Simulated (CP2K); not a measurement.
# AM1 run of BSiH3OF2 (SMILES FB(F)O[SiH3])

Aim: the vertical singlet–triplet gap of BSiH3OF2 at AM1, from 2 runs. 

Program for the calculation: CP2K 2026.2.

6 further runs of the same task are left out: 5 that didn't finish, 1 set aside as unsound or not needed. Runs told in other sessions of the task aren't counted.

## (1) The system as given

The species is BSiH3OF2 (8 atoms), meant as a singlet with charge 0. SMILES: `FB(F)O[SiH3]`. The coordinates come from a PBE0-D4/def2-TZVP relaxation.

Bond lengths: F1–B2 1.319 Å, B2–F3 1.328 Å, B2–O4 1.339 Å, O4–Si5 1.661 Å, Si5–H6 1.483 Å, Si5–H7 1.479 Å, Si5–H8 1.483 Å. Angles: F1–B2–F3 117.6°, F1–B2–O4 120.5°, F3–B2–O4 121.9°, B2–O4–Si5 133.7°, O4–Si5–H6 109.6°, O4–Si5–H7 106.3°, O4–Si5–H8 109.6°, H6–Si5–H7 110.5°, H6–Si5–H8 110.2°, H7–Si5–H8 110.5°.

## (2) The energy at AM1

Input file molecule.xyz:

```xyz
8

F      1.644600    -1.936200     1.091800
B      0.585700    -1.261700     0.687700
F     -0.607700    -1.793900     0.922400
O      0.726600    -0.084400     0.064800
Si    -0.345100     1.014900    -0.568200
H     -1.234600     1.517600     0.506100
H      0.469500     2.116500    -1.124900
H     -1.146900     0.370000    -1.635500
```

Input file job.inp:

```
&GLOBAL
  PROJECT_NAME job
  RUN_TYPE ENERGY
  PRINT_LEVEL MEDIUM
&END

&FORCE_EVAL
  METHOD Quickstep
  &DFT
    &QS
      METHOD AM1
      EPS_DEFAULT 1.0E-10
      &SE
        &COULOMB
          CUTOFF [angstrom] 50
          RC_RANGE [angstrom] 0
        &END
        &EXCHANGE
          CUTOFF [angstrom] 50
          RC_RANGE [angstrom] 0
        &END
      &END
    &END
    &POISSON
      PERIODIC NONE
      POISSON_SOLVER ANALYTIC
    &END
    &SCF
      SCF_GUESS ATOMIC
      EPS_SCF 1.0E-06
      MAX_SCF 100
      ADDED_MOS 2
      &DIAGONALIZATION
        ALGORITHM STANDARD
      &END
      &MIXING
        METHOD DIRECT_P_MIXING
        ALPHA 0.4
      &END
    &END
    &PRINT
      &MOMENTS
        PERIODIC F
        REFERENCE COM
        MAX_MOMENT 1
      &END
      &MO ON
        ENERGIES T
        OCCUPATION_NUMBERS T
        NDIGITS 6
        &EACH
          QS_SCF 0
        &END
        ADD_LAST NUMERIC
      &END
      &HIRSHFELD OFF
      &END
    &END
  &END
  &SUBSYS
    &CELL
      ABC 18.9 20.1 18.7
      PERIODIC NONE
    &END
    &TOPOLOGY
      COORD_FILE_NAME molecule.xyz
      COORD_FILE_FORMAT XYZ
      &CENTER_COORDINATES
      &END
    &END
  &END
&END
```

The run is started by

```bash
OMP_NUM_THREADS=1 cp2k.psmp -i job.inp > job.out 2>&1
```

Output:

```text
CP2K| version string:                                       CP2K version 2026.2
[...]
 GLOBAL| Method name                                                        CP2K
[...]
 GLOBAL| Run type                                                         ENERGY
[...]
                             - Atoms:                                          8
[...]
                             - Spherical basis functions:                     23
[...]
 Number of electrons:                                                         30
[...]
     1 P_Mix/Diag. 0.40E+00    0.0     0.60246642       -49.0461527896 -4.90E+01
[...]
    15 DIIS/Diag.  0.19E-06    0.0     0.00000055       -54.7796504810 -4.02E-11
  *** SCF run converged in    15 steps ***
  Core-core repulsion energy [eV]:                           2134.38377709058432
  Core Hamiltonian energy [eV]:                             -2462.33989159852717
  Two-electron integral energy [eV]:                        -2325.34796451548618
  Electronic energy [eV]:                                   -3625.01387385627004
  Total energy [eV]:                                        -1490.63009676568549
  Atomic reference energy [eV]:                              1479.17280471351205
  Heat of formation [kcal/mol]:                              -264.21145232660791
[...]
 SE_DIPOLE| Moment [Debye]          0.97253480      -1.40049425       0.79020562
 SE_DIPOLE| Derivative [a.u.]       0.00000000       0.00000000       0.00000000
 ENERGY| Total FORCE_EVAL ( QS ) energy [hartree]            -54.779650480970815
[...]
```

Wall time 0.2 s (1 thread of Arm Neoverse V2, shared host).

## (3) The triplet at the same level

molecule.xyz is that of step 2.

Input file job.inp:

```
&GLOBAL
    PROJECT job
    RUN_TYPE ENERGY
    PRINT_LEVEL MEDIUM
&END GLOBAL
&FORCE_EVAL
    METHOD QS
    &DFT
        MULTIPLICITY 3
        LSD T
        &QS
            METHOD AM1
            EPS_DEFAULT 1.0E-10
            &SE
                &COULOMB
                    CUTOFF [angstrom] 50
                    RC_RANGE [angstrom] 0
                &END COULOMB
                &EXCHANGE
                    CUTOFF [angstrom] 50
                    RC_RANGE [angstrom] 0
                &END EXCHANGE
            &END SE
        &END QS
        &POISSON
            PERIODIC NONE
            POISSON_SOLVER ANALYTIC
        &END POISSON
        &SCF
            SCF_GUESS ATOMIC
            EPS_SCF 1.0E-06
            MAX_SCF 100
            ADDED_MOS 2
            &DIAGONALIZATION
                ALGORITHM STANDARD
            &END DIAGONALIZATION
            &MIXING
                METHOD DIRECT_P_MIXING
                ALPHA 0.4
            &END MIXING
        &END SCF
        &PRINT
            &MOMENTS
                PERIODIC F
                REFERENCE COM
                MAX_MOMENT 1
            &END MOMENTS
            &MO ON
                ENERGIES T
                OCCUPATION_NUMBERS T
                NDIGITS 6
                &EACH
                    QS_SCF 0
                &END EACH
                ADD_LAST NUMERIC
            &END MO
            &HIRSHFELD OFF
            &END HIRSHFELD
        &END PRINT
    &END DFT
    &SUBSYS
        &CELL
            ABC 18.9 20.1 18.7
            PERIODIC NONE
        &END CELL
        &TOPOLOGY
            COORD_FILE_NAME molecule.xyz
            COORD_FILE_FORMAT XYZ
            &CENTER_COORDINATES
            &END CENTER_COORDINATES
        &END TOPOLOGY
    &END SUBSYS
&END FORCE_EVAL
```

The run is started by

```bash
OMP_NUM_THREADS=1 cp2k.psmp -i job.inp > job.out 2>&1
```

Output:

```text
CP2K| version string:                                       CP2K version 2026.2
[...]
 GLOBAL| Method name                                                        CP2K
[...]
 GLOBAL| Run type                                                         ENERGY
[...]
                             - Atoms:                                          8
[...]
                             - Spherical basis functions:                     23
[...]
 Number of electrons:                                                         16
[...]
     1 P_Mix/Diag. 0.40E+00    0.0     0.38734119       -49.0461527896 -4.90E+01
[...]
    32 DIIS/Diag.  0.11E-05    0.0     0.00000025       -54.6147822225 -7.98E-12
  *** SCF run converged in    32 steps ***
  Core-core repulsion energy [eV]:                           2134.38377709058432
  Core Hamiltonian energy [eV]:                             -2441.70262600136812
  Two-electron integral energy [eV]:                        -2357.64990877702348
  Electronic energy [eV]:                                   -3620.52758038988031
  Total energy [eV]:                                        -1486.14380329929554
  Atomic reference energy [eV]:                              1479.17280471351205
  Heat of formation [kcal/mol]:                              -160.75505906015562
[...]
 SE_DIPOLE| Moment [Debye]          0.91565572      -0.61742603       0.36249042
 SE_DIPOLE| Derivative [a.u.]       0.00000000       0.00000000       0.00000000
 ENERGY| Total FORCE_EVAL ( QS ) energy [hartree]            -54.614782222522834
[...]
```

Run time: 0.24 s. Hardware: 1 thread of Arm Neoverse V2, shared host.

## (4) Outcome

At AM1:

```
                                        quantity            value
                           singlet: total energy     -54.77965 Eh
                          singlet: dipole moment           1.88 D
                            singlet: HOMO energy        -11.75 eV
                            singlet: LUMO energy          0.36 eV
                          singlet: HOMO–LUMO gap         12.11 eV
                      singlet: heat of formation  -264.2 kcal/mol
                           triplet: total energy     -54.61478 Eh
                          triplet: dipole moment           1.16 D
     triplet: HOMO energy (highest over α and β)         -7.68 eV
      triplet: LUMO energy (lowest over α and β)         -3.97 eV
                      triplet: heat of formation  -160.8 kcal/mol
vertical energy of the triplet above the singlet         4.486 eV
```

In words: At this shape the triplet lies 4.49 eV (433 kJ/mol) above the singlet.
